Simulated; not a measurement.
# K3W: what a guessed cell relaxes into, part 2 of 2

The task: take a trial cell of K3W to zero force and stress.

DFT PBE, scalar-relativistic, plane waves, PAW. The steps go on from the part before.

## 4. A further run, with the input changed

input.yaml

```yaml
crystal:
  lattice:
    - [0.0, 4.3076995557, 4.3076995557]
    - [4.3076995557, 0.0, 4.3076995557]
    - [4.3076995557, 4.3076995557, 0.0]
  atoms:
    - { symbol: K, position: [0.75, 0.75, 0.75] }
    - { symbol: K, position: [0.5, 0.5, 0.5] }
    - { symbol: K, position: [0.25, 0.25, 0.25] }
    - { symbol: W, position: [0.0, 0.0, 0.0] }
basis:
  ecutwfc: 420
kpoints:
  mp_grid: { grid: [10, 10, 10] }
hamiltonian:
  x: pbe
scf:
  occupations: { method: gaussian, width: 0.1 }
  max_iter: 50
output:
  forces: true
  eigenvalues: true
  stress: true
```

Started as:

```bash
dft run input.yaml --threads 1 --pin off --max-ram 2048MiB --backend cpu --events-out ev --progress --plain --runs-dir out
```

The program printed:

```text
Error: YAML parse error: error: line 16 column 3: unknown field `x`, expected one of xc, dispersion, noncollinear_xc, pseudopotentials, hubbard, deformation_potential_offset, integrals
  --> <input>:16:3
   |
14 |   mp_grid: { grid: [10, 10, 10] }
15 | hamiltonian:
16 |   x: pbe
   |   ^ unknown field `x`, expected one of xc, dispersion, noncollinear_xc, pseudopotentials, hubbard, deformation_potential_offset, integrals
17 | scf:
18 |   occupations: { method: gaussian, width: 0.1 }
   |
```

It took 0.04 s on 1 thread of Arm Neoverse N1, shared host; peak memory 0.021 GiB.

## 5. Diagnosis

The program refused the input before any cycle. Its message: «line 16 column 3: unknown field `x`, expected one of xc, dispersion, noncollinear_xc, pseudopotentials, hubbard, deformation_potential_offset, ...»

Look at the input: hamiltonian.x is pbe. A key is misspelt, and the program accepts no key that it doesn't know.

The cure: spell the key as the program lists it.

## 6. Relaxation repeated from the relaxed cell

input.yaml

```yaml
crystal:
  lattice:
    - [0.0, 4.3076995557, 4.3076995557]
    - [4.3076995557, 0.0, 4.3076995557]
    - [4.3076995557, 4.3076995557, 0.0]
  atoms:
    - { symbol: K, position: [0.75, 0.75, 0.75] }
    - { symbol: K, position: [0.5, 0.5, 0.5] }
    - { symbol: K, position: [0.25, 0.25, 0.25] }
    - { symbol: W, position: [0.0, 0.0, 0.0] }
basis:
  ecutwfc: 420
kpoints:
  mp_grid: { grid: [10, 10, 10] }
hamiltonian:
  xc: pbe
scf:
  occupations: { method: gaussian, width: 0.1 }
output:
  forces: true
  stress: true
  eigenvalues: true
relax:
  adjacent_minimum: "off"
  f_tol: 0.01
  max_steps: 80
  cell: { stress_tol: 0.05 }
```

Started as:

```bash
dft run input.yaml --threads 1 --pin off --max-ram 2048MiB --backend cpu --events-out ev --progress --plain --runs-dir out
```

The program printed, cut to the lines that bear on the results:

```text
Warning: RAYON_NUM_THREADS=1 ignored (pool sized by the plan → 1); use --threads N
[...]
Pseudopotentials: kind: paw
Pseudopotential: K, paw, valence charge 9, recommended cutoff 420 eV (normal), K.paw
Pseudopotential: W, paw, valence charge 14, recommended cutoff 420 eV (normal), W.paw
Functional definition: PBE
[...]
Crystal: 4 atoms, lattice volume = 159.870 Å³
Basis set: ecut = 420 eV, 3119 PW (Γ), exchange–correlation on 90×90×90 points (8 copies of the dense FFT grid, shifted against one another)
Bands: 25, of which v1, the nominal top of the filled ones, is band 21 counted from 1 (20 counted from 0)
Symmetry: 48 space group operations
Space group: Fm-3m (ITA 225), of the structure as read, at distance tolerance 5.4e-5 Å
k-points: 47 of 1000
[...]
SCF iter   1: F=—  HF=-14990.470652 eV  |F-HF|=—  |Δ(HF+E_count)|=         —  Δρ=1.13e-2  dr2=4.83e-1  ethr=1.77e-3  ⟨swp⟩=6.1  Hψ=5596  notcnv=0
[...]
  atom   4  W     -0.00000000     0.00000000     0.00000000
[...]
--- Stress (GPa, compression-positive) ---
        0.046404       0.000000      -0.000000
        0.000000       0.046404       0.000000
       -0.000000      -0.000000       0.046404
  P = ⅓ Tr σ = 0.0464 GPa (0.464 kbar)
--- Band table (eV; the first three rows and the last of 47) ---
[... band rows left out ...]
[...]
--- Relaxed structure (1 steps of the walk, 1 accepted, 1 SCFs on fresh bases) ---
  F+E_penalty+E_count = -14990.42739194 eV   max|allowed force component| = 8.674e-18 eV/Å   (the final SCF, on the basis selected at the relaxed cell)
  cell:  # Å, volume = 159.8697 Å³
    - [0.0, 4.3076995557, 4.3076995557]
    - [4.3076995557, 0.0, 4.3076995557]
    - [4.3076995557, 4.3076995557, 0.0]
  atoms:
    - { symbol: K, position: [0.7499999999999999, 0.7499999999999999, 0.7499999999999999] }
    - { symbol: K, position: [0.49999999999999994, 0.49999999999999994, 0.49999999999999994] }
    - { symbol: K, position: [0.24999999999999997, 0.24999999999999997, 0.24999999999999997] }
    - { symbol: W, position: [0.0, 0.0, 0.0] }
```

It took 40 s on 1 thread of Arm Neoverse N1, shared host; peak memory 0.49 GiB.

The steps of the relaxation:

| step | energy from step 1 (eV/cell) | largest force component (eV/Å) | pressure (GPa) | volume (Å³) |
| --- | --- | --- | --- | --- |
| 1 | 0.0000 | 0.0000 | 0.05 | 159.87 |
| 2 | 0.0000 | 0.0000 | 0.05 | 159.87 |

Step 1 is the start. Step 2 repeats the geometry before it on a plane-wave basis chosen anew for that cell, so its energy need not be comparable with the rows above.

Lengths and angles in the start's conventional setting:

|  | before | after | change |
| --- | --- | --- | --- |
| a (Å) | 8.615 | 8.615 | 0.0 % |
| b (Å) | 8.615 | 8.615 | 0.0 % |
| c (Å) | 8.615 | 8.615 | 0.0 % |
| volume (Å³/atom) | 39.97 | 39.97 | 0.0 % |
| shortest distance (Å) | 3.731 | 3.731 | 0.0 % |
| space group (0.01 Å) | Fm-3m | Fm-3m | same |

Forces and stress were held to the start's 48 operations: a distortion of lower symmetry was not tested.

## 7. The same system, input altered

Changes to input.yaml since step 6:

```diff
@@ -11,3 +11,3 @@
 basis:
-  ecutwfc: 420
+  ecutwfc: "80 eV"
 kpoints:
@@ -18,6 +18,7 @@
   occupations: { method: gaussian, width: 0.1 }
+  max_iter: 60
 output:
   forces: true
+  eigenvalues: true
   stress: true
-  eigenvalues: true
 relax:
```

Started as:

```bash
dft run input.yaml --threads 1 --pin off --max-ram 2048MiB --backend cpu --events-out ev --progress --plain --runs-dir out
```

The program printed, cut to the lines that bear on the results:

```text
Warning: basis.ecutwfc = 80 eV is below the records' recommended 420 eV, and the density's cutoff is lower with it unless basis.ecutrho_ratio is high enough to keep the records' density cutoff: compare with a run at a higher cutoff
Warning: RAYON_NUM_THREADS=1 ignored (pool sized by the plan → 1); use --threads N
[...]
Pseudopotentials: kind: paw
Pseudopotential: K, paw, valence charge 9, recommended cutoff 420 eV (normal), K.paw
Pseudopotential: W, paw, valence charge 14, recommended cutoff 420 eV (normal), W.paw
Functional definition: PBE
[...]
Crystal: 4 atoms, lattice volume = 159.870 Å³
Basis set: ecut = 80 eV, 259 PW (Γ), exchange–correlation on 36×36×36 points (8 copies of the dense FFT grid, shifted against one another)
Bands: 25, of which v1, the nominal top of the filled ones, is band 21 counted from 1 (20 counted from 0)
Symmetry: 48 space group operations
Space group: Fm-3m (ITA 225), of the structure as read, at distance tolerance 5.4e-5 Å
k-points: 47 of 1000
[...]
  atom   3  K     -0.00000000    -0.00000000    -0.00000000
  atom   4  W      0.00000000    -0.00000000    -0.00000000
[...]
--- Stress (GPa, compression-positive) ---
       -0.015375      -0.000000       0.000000
       -0.000000      -0.015375       0.000000
        0.000000       0.000000      -0.015375
  P = ⅓ Tr σ = -0.0154 GPa (-0.154 kbar)
--- Band table (eV; the first three rows and the last of 47) ---
[... band rows left out ...]
[...]
--- Relaxed structure (40 steps of the walk, 37 accepted, 19 SCFs on fresh bases) ---
  F+E_penalty+E_count = -14716.95405867 eV   max|allowed force component| = 6.505e-19 eV/Å   (the final SCF, on the basis selected at the relaxed cell)
  cell:  # Å, volume = 107.7353 Å³
    - [-5.176897950998698e-32, 3.776673085784024, 3.776673085784024]
    - [3.776673085784024, -2.011696701363808e-32, 3.776673085784024]
    - [3.776673085784024, 3.776673085784024, -1.934071858626943e-32]
  atoms:
    - { symbol: K, position: [0.7500000000000001, 0.7500000000000001, 0.7500000000000001] }
    - { symbol: K, position: [0.5, 0.5, 0.5] }
    - { symbol: K, position: [0.25, 0.25, 0.25] }
    - { symbol: W, position: [-5.471425130460074e-35, 8.515169776049244e-35, 7.492018022244489e-35] }
```

Run time: 1.9 min. Hardware: 1 thread of Arm Neoverse N1, shared host; peak memory 0.29 GiB.

## 8. A look at that input

The program finished normally, with warnings (cutoff below recommended). Its log warns: «basis.ecutwfc = 80 eV is below the records' recommended 420 eV ...»

The suspect setting: basis.ecutwfc is 80 eV. The basis cutoff is far too low: the plane waves can't represent the orbitals near the cores. The potentials' recommended cutoff is 420 eV.

To undo it: set basis.ecutwfc to 420.

| run | ending | energy change | pressure (GPa) | gap (eV) | force (eV/Å) | cycles | time |
| --- | --- | --- | --- | --- | --- | --- | --- |
| step 6 | converged | 0 | 0.0 | 0.00 | 0.00 | - | 40 s |
| altered | converged | +68.37 eV/atom | 0.0 | 0.00 | 0.00 | - | 1.9 min |

Changing the cutoff moves the energy by +68.37 eV/atom, and the final volume goes from 159.87 to 107.74 Å³. The lower cutoff gives the higher energy: the smaller basis describes the state less well. The log warns that the cutoff is under what these potentials recommend, so the shift is basis error. Cost: 1.9 min against 40 s.

## 9. Outcome

What follows sums up all 2 parts. Changes of volume or cell count from the first structure of part 1.

| quantity | value |
| --- | --- |
| symmetry at the end (tolerance 0.05 Å) | space group Fm-3m (No. 225) |
| conventional cell | a = 8.615 Å, b = 8.615 Å, c = 8.615 Å, α = 90.00°, β = 90.00°, γ = 90.00° |
| volume | 39.97 Å³/atom |
| energy over the elements | +1.95 eV/atom |
| gap on the mesh | none (metal) |

**Reading.** The space group Fm-3m (No. 225) is kept, and the volume per atom grows by 22.4 % from the first guess. With a positive formation energy it can't be a ground state. No finished test with a distortion of lower symmetry is shown, so the end may be a saddle point. Spin-orbit coupling is left out for W.
